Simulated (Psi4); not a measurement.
# GeSiH5Cl (SMILES [SiH3][GeH2][Cl]) at M06-L/def2-SVP, part 2 of 2

Psi4 1.11.

## Step 3: The distorted shape, same level

File clgeh5si.xyz:

```xyz
8
ClGeH5Si
Si    -1.346022     0.953906     0.282326
Ge     0.255878    -0.755394     0.703226
Cl     1.480678    -0.057094     2.351026
H     -2.227322     0.542806    -0.842474
H     -0.632222     2.205306    -0.074074
H     -2.160922     1.162206     1.505026
H      1.703100    -1.135200    -1.051200
H     -0.357822    -2.087294     1.164026
```

File clgeh5si.py:

```python
import psi4

psi4.set_memory(2200000000)
psi4.set_num_threads(1)
psi4.set_output_file('clgeh5si.out', False)

with open('clgeh5si.xyz') as f:
    atoms = ''.join(f.readlines()[2:])
molecule = psi4.geometry('0 1\n' + atoms + 'symmetry c1')

options = {'basis': 'def2-SVP', 'puream': True, 'e_convergence': 1e-09, 'd_convergence': 1e-08, 'scf_type': 'pk', 'dft_radial_points': 99, 'dft_spherical_points': 590}
psi4.set_options(options)

energy_value = psi4.gradient("M06-L", molecule=molecule)
print('gradient / Eh bohr^-1')
print(energy_value.np.round(6))
```

On the command line:

```bash
$ python clgeh5si.py
```

clgeh5si.out:

```text
Psi4 1.11 release

gradient() will perform analytic gradient computation.

   => Loading Basis Set <=

    Name: DEF2-SVP
    Role: ORBITAL
    Keyword: BASIS

         ---------------------------------------------------------
                                   SCF
                              RKS Reference
                        1 Threads,   2098 MiB Core
         ---------------------------------------------------------

  ==> Geometry <==

    Molecular point group: c1
    Full point group: C1

    Geometry (in Angstrom), charge = 0, multiplicity = 1:

       Center              X                  Y                   Z               Mass
    ------------   -----------------  -----------------  -----------------  -----------------
         SI          -1.552714401481     1.168523731965    -0.723983097768    27.976926534650
         GE           0.049185598519    -0.540776268035    -0.303083097768    73.921177761000
         CL           1.273985598519     0.157523731965     1.344716902232    34.968852682000
         H           -2.434014401481     0.757423731965    -1.848783097768     1.007825032230
         H           -0.838914401481     2.419923731965    -1.080383097768     1.007825032230
         H           -2.367614401481     1.376823731965     0.498716902232     1.007825032230
         H            1.496407598519    -0.920582268035    -2.057509097768     1.007825032230
         H           -0.564514401481    -1.872676268035     0.157716902232     1.007825032230

  Running in c1 symmetry.

  Rotational constants: A =      0.20596  B =      0.07239  C =      0.05647 [cm^-1]
  Rotational constants: A =   6174.50388  B =   2170.30389  C =   1693.02773 [MHz]
  Nuclear repulsion =  333.756396939185777

  Charge       = 0
  Multiplicity = 1
  Electrons    = 68
  Nalpha       = 34
  Nbeta        = 34

  ==> Algorithm <==

  SCF Algorithm Type is PK.
  DIIS enabled.
  MOM disabled.
  Fractional occupation disabled.
  Guess Type is SAD.
  Energy threshold   = 1.00e-09
  Density threshold  = 1.00e-08
  Integral threshold = 1.00e-12

  ==> Primary Basis <==

  Basis Set: DEF2-SVP
    Blend: DEF2-SVP
    Number of shells: 43
    Number of basis functions: 93
    Number of Cartesian functions: 98
    Spherical Harmonics?: true
    Max angular momentum: 2

  ==> DFT Potential <==

   => LibXC <=

    Version 7.1.2

   => Composite Functional: M06-L <=

    M06-L Meta-GGA XC Functional

    Deriv               =              1
    GGA                 =           TRUE
    Meta                =           TRUE

    Exchange Hybrid     =          FALSE
    MP2 Hybrid          =          FALSE

   => Exchange Functionals <=

    1.0000   XC_MGGA_X_M06_L

   => Correlation Functionals <=

    1.0000   XC_MGGA_C_M06_L

   => LibXC Density Thresholds  <==

    XC_MGGA_C_M06_L:  1.00E-12
    XC_MGGA_X_M06_L:  1.00E-15

   => Molecular Quadrature <=

    Radial Scheme          =       TREUTLER
    Pruning Scheme         =           NONE
    Nuclear Scheme         =       TREUTLER

    Blocking Scheme        =         OCTREE
    BS radius alpha        =              1
    Pruning alpha          =              1
    Radial Points          =             99
    Spherical Points       =            590
    Total Points           =         441769
    Total Blocks           =           3185
    Max Points             =            256
    Max Functions          =             91
    Weights Tolerance      =       1.00E-15

  ==> Integral Setup <==

  Using in-core PK algorithm.
   Calculation information:
      Number of atoms:                   8
      Number of AO shells:              43
      Number of primitives:             91
      Number of atomic orbitals:        98
      Number of basis functions:        93

      Integral cutoff                 1.00e-12
      Number of threads:                 1

  Performing in-core PK
  Using 19110012 doubles for integral storage.
  We computed 370092 shell quartets total.
  Whereas there are 447931 unique shell quartets.

  ==> DiskJK: Disk-Based J/K Matrices <==

    J tasked:                  Yes
    K tasked:                   No
    wK tasked:                  No
    Memory [MiB]:              570
    Schwarz Cutoff:          1E-12

  Cached 33.3% of DFT collocation blocks in 0.652 [GiB].

  Minimum eigenvalue in the overlap matrix is 5.4065165447E-03.
  Reciprocal condition number of the overlap matrix is 1.2498204106E-03.
    Using symmetric orthogonalization.

  ==> Pre-Iterations <==

  SCF Guess: Superposition of Atomic Densities via on-the-fly atomic UHF (no occupation information).

   -------------------------
    Irrep   Nso     Nmo
   -------------------------
     A         93      93
   -------------------------
    Total      93      93
   -------------------------

  ==> Iterations <==

                        Total Energy        Delta E     RMS |[F,P]|

   @RKS iter SAD: -2825.61440366656507   -2.82561e+03   0.00000e+00
   @RKS iter   1: -2827.41583508320673   -1.80143e+00   2.68004e-02 DIIS/ADIIS
   @RKS iter   2: -2809.53773787226419    1.78781e+01   1.12058e-01 ADIIS
   @RKS iter   3: -2828.04669583320083   -1.85090e+01   2.33899e-02 DIIS/ADIIS
   @RKS iter   4: -2829.09820839139365   -1.05151e+00   1.68583e-03 DIIS/ADIIS
   @RKS iter   5: -2829.07490615743473    2.33022e-02   2.08836e-03 DIIS/ADIIS
   @RKS iter   6: -2829.11644945709122   -4.15433e-02   2.30729e-04 DIIS/ADIIS
   @RKS iter   7: -2829.11681497504787   -3.65518e-04   8.91227e-05 DIIS
   @RKS iter   8: -2829.11689006963888   -7.50946e-05   2.28926e-05 DIIS
   @RKS iter   9: -2829.11689440932923   -4.33969e-06   8.55097e-06 DIIS
   @RKS iter  10: -2829.11689485594161   -4.46612e-07   1.89199e-06 DIIS
   @RKS iter  11: -2829.11689487773901   -2.17974e-08   4.43841e-07 DIIS
   @RKS iter  12: -2829.11689487996864   -2.22963e-09   7.16177e-08 DIIS
   @RKS iter  13: -2829.11689487999183   -2.31921e-11   2.61123e-08 DIIS
   @RKS iter  14: -2829.11689488000138   -9.54969e-12   5.78859e-09 DIIS
  Energy and wave function converged.

  ==> Post-Iterations <==

   Electrons on quadrature grid:
      Ntotal   =   68.0000010157 ; deviation = 1.016e-06

    Orbital Energies [Eh]
    ---------------------

    Doubly Occupied:

       1A   -398.086424     2A   -101.132420     3A    -65.830159
       4A    -49.698946     5A    -44.134337     6A    -44.133577
       7A    -44.132254     8A     -9.401724     9A     -7.112530
      10A     -7.105160    11A     -7.104712    12A     -6.260976
      13A     -5.272522    14A     -4.388131    15A     -4.385338
      16A     -4.381429    17A     -3.583595    18A     -3.582280
      19A     -3.582135    20A     -1.176032    21A     -1.174433
      22A     -1.171955    23A     -1.170317    24A     -1.169340
      25A     -0.779538    26A     -0.551611    27A     -0.484418
      28A     -0.364763    29A     -0.351303    30A     -0.342070
      31A     -0.325951    32A     -0.309409    33A     -0.276796
      34A     -0.251206

    Virtual:

      35A     -0.099765    36A     -0.040878    37A     -0.009439
      38A      0.022408    39A      0.042887    40A      0.049226
      41A      0.067952    42A      0.195850    43A      0.236727
      44A      0.273858    45A      0.281852    46A      0.299832
      47A      0.305841    48A      0.315664    49A      0.319360
      50A      0.353341    51A      0.419996    52A      0.446432
      53A      0.474590    54A      0.489517    55A      0.497210
      56A      0.543831    57A      0.554993    58A      0.557989
      59A      0.563009    60A      0.616717    61A      0.655724
      62A      0.725893    63A      0.767971    64A      0.786748
      65A      0.798497    66A      0.821715    67A      0.872047
      68A      0.885749    69A      0.948994    70A      0.992269
      71A      0.996020    72A      1.015384    73A      1.293116
      74A      1.376008    75A      1.494280    76A      1.516883
      77A      1.519625    78A      1.529603    79A      1.631520
      80A      1.651257    81A      1.665197    82A      1.681255
      83A      1.752915    84A      1.761219    85A      1.944613
      86A      2.030198    87A      2.248903    88A      2.261025
      89A      2.433903    90A      2.460812    91A      2.568034
      92A      2.600292    93A      2.647400

    Final Occupation by Irrep:
              A
    DOCC [    34 ]
    NA   [    34 ]
    NB   [    34 ]

  @RKS Final Energy: -2829.11689488000138

   => Energetics <=

    Nuclear Repulsion Energy =            333.7563969391857768
    One-Electron Energy =               -4598.9983402802336059
    Two-Electron Energy =                1566.1149548537991905
    DFT Exchange-Correlation Energy =    -129.9899063927526015
    Empirical Dispersion Energy =           0.0000000000000000
    VV10 Nonlocal Energy =                  0.0000000000000000
    Total Energy =                      -2829.1168948800013823

Computation Completed

Properties will be evaluated at   0.000000,   0.000000,   0.000000 [a0]

Properties computed using the SCF density matrix

 Multipole Moments:

 ------------------------------------------------------------------------------------
     Multipole            Electronic (a.u.)      Nuclear  (a.u.)        Total (a.u.)
 ------------------------------------------------------------------------------------

 L = 1.  Multiply by 2.5417464519 to convert [e a0] to [Debye]
 Dipole X            :          5.1662364           -6.0753888           -0.9091524
 Dipole Y            :         -6.5706340            6.6013950            0.0307610
 Dipole Z            :          2.2719851           -2.4651036           -0.1931185
 Magnitude           :                                                    0.9299457

 ------------------------------------------------------------------------------------

	total time  =         61 seconds =       1.02 minutes

         ------------------------------------------------------------
                                   SCF GRAD
         ------------------------------------------------------------

  ==> Geometry <==

    Molecular point group: c1
    Full point group: C1

    Geometry (in Angstrom), charge = 0, multiplicity = 1:

       Center              X                  Y                   Z               Mass
    ------------   -----------------  -----------------  -----------------  -----------------
         SI          -1.552714401481     1.168523731965    -0.723983097768    27.976926534650
         GE           0.049185598519    -0.540776268035    -0.303083097768    73.921177761000
         CL           1.273985598519     0.157523731965     1.344716902232    34.968852682000
         H           -2.434014401481     0.757423731965    -1.848783097768     1.007825032230
         H           -0.838914401481     2.419923731965    -1.080383097768     1.007825032230
         H           -2.367614401481     1.376823731965     0.498716902232     1.007825032230
         H            1.496407598519    -0.920582268035    -2.057509097768     1.007825032230
         H           -0.564514401481    -1.872676268035     0.157716902232     1.007825032230

  Nuclear repulsion =  333.756396939185777

  ==> Basis Set <==

  Basis Set: DEF2-SVP
    Blend: DEF2-SVP
    Number of shells: 43
    Number of basis functions: 93
    Number of Cartesian functions: 98
    Spherical Harmonics?: true
    Max angular momentum: 2

  ==> DirectJKGrad: Integral-Direct SCF Gradients <==

    Gradient:                    1
    J tasked:                  Yes
    K tasked:                   No
    wK tasked:                  No
    Integrals threads:           1
    Schwarz Cutoff:          1E-12

  ==> DFT Potential <==

   => LibXC <=

    Version 7.1.2

   => Composite Functional: M06-L <=

    M06-L Meta-GGA XC Functional

    Deriv               =              1
    GGA                 =           TRUE
    Meta                =           TRUE

    Exchange Hybrid     =          FALSE
    MP2 Hybrid          =          FALSE

   => Exchange Functionals <=

    1.0000   XC_MGGA_X_M06_L

   => Correlation Functionals <=

    1.0000   XC_MGGA_C_M06_L

   => LibXC Density Thresholds  <==

    XC_MGGA_C_M06_L:  1.00E-12
    XC_MGGA_X_M06_L:  1.00E-15

   => Molecular Quadrature <=

    Radial Scheme          =       TREUTLER
    Pruning Scheme         =           NONE
    Nuclear Scheme         =       TREUTLER

    Blocking Scheme        =         OCTREE
    BS radius alpha        =              1
    Pruning alpha          =              1
    Radial Points          =             99
    Spherical Points       =            590
    Total Points           =         441769
    Total Blocks           =           3185
    Max Points             =            256
    Max Functions          =             91
    Weights Tolerance      =       1.00E-15

  -Total Gradient:
     Atom            X                  Y                   Z
    ------   -----------------  -----------------  -----------------
       1       -0.000239635854    -0.003074103108     0.004798002120
       2       -0.032302059188     0.008535582489     0.038807024114
       3       -0.001756025958    -0.000720400549    -0.001878249314
       4        0.000562994918     0.000606560137     0.000501790824
       5       -0.000510509190    -0.000807806609    -0.000187912688
       6        0.000389556321     0.000521946531    -0.002133237837
       7        0.035735054662    -0.008511322316    -0.041337371121
       8       -0.001998881437     0.003454202845     0.001400156378

	total time  =         12 seconds =       0.20 minutes
```

Standard output:

```text
gradient / Eh bohr^-1
[[-0.00024  -0.003074  0.004798]
 [-0.032302  0.008536  0.038807]
 [-0.001756 -0.00072  -0.001878]
 [ 0.000563  0.000607  0.000502]
 [-0.000511 -0.000808 -0.000188]
 [ 0.00039   0.000522 -0.002133]
 [ 0.035735 -0.008511 -0.041337]
 [-0.001999  0.003454  0.0014  ]]
```

Wall time 75 s (1 thread of AMD EPYC 7R43 (Zen 3), shared host); peak memory 1.1 GiB.

## Step 4: Summary of results

The summary covers parts 1 to 2.

Level: M06-L/def2-SVP.

| quantity | value |
| --- | --- |
| first shape: total energy | -2829.18617 Eh |
| first shape: dipole moment | 2.17 D |
| first shape: HOMO energy | -7.12 eV |
| first shape: LUMO energy | -0.92 eV |
| first shape: HOMO–LUMO gap | 6.20 eV |
| first shape: largest force on an atom | 0.314 eV/Å |
| distorted shape: total energy | -2829.11689 Eh |
| distorted shape: dipole moment | 2.36 D |
| distorted shape: HOMO energy | -6.84 eV |
| distorted shape: LUMO energy | -2.71 eV |
| distorted shape: HOMO–LUMO gap | 4.12 eV |
| distorted shape: largest force on an atom | 2.844 eV/Å |
| energy change with the Ge2–H7 bond stretched from 1.537 to 2.306 Å | 1.885 eV |

**Reading.** With the Ge2–H7 bond stretched from 1.537 to 2.306 Å the energy rises by 1.89 eV (182 kJ/mol). The first shape isn't relaxed at this level, so the change isn't measured from a minimum. The largest force (first shape) is 0.31 eV/Å: the shape isn't a stationary point for this species at this level. With no_com the log's rotational constants are taken about the origin, not the centre of mass, so they aren't the molecule's. Mulliken charges (first shape) run from -0.35 on Cl3 to +0.53 on Ge2.
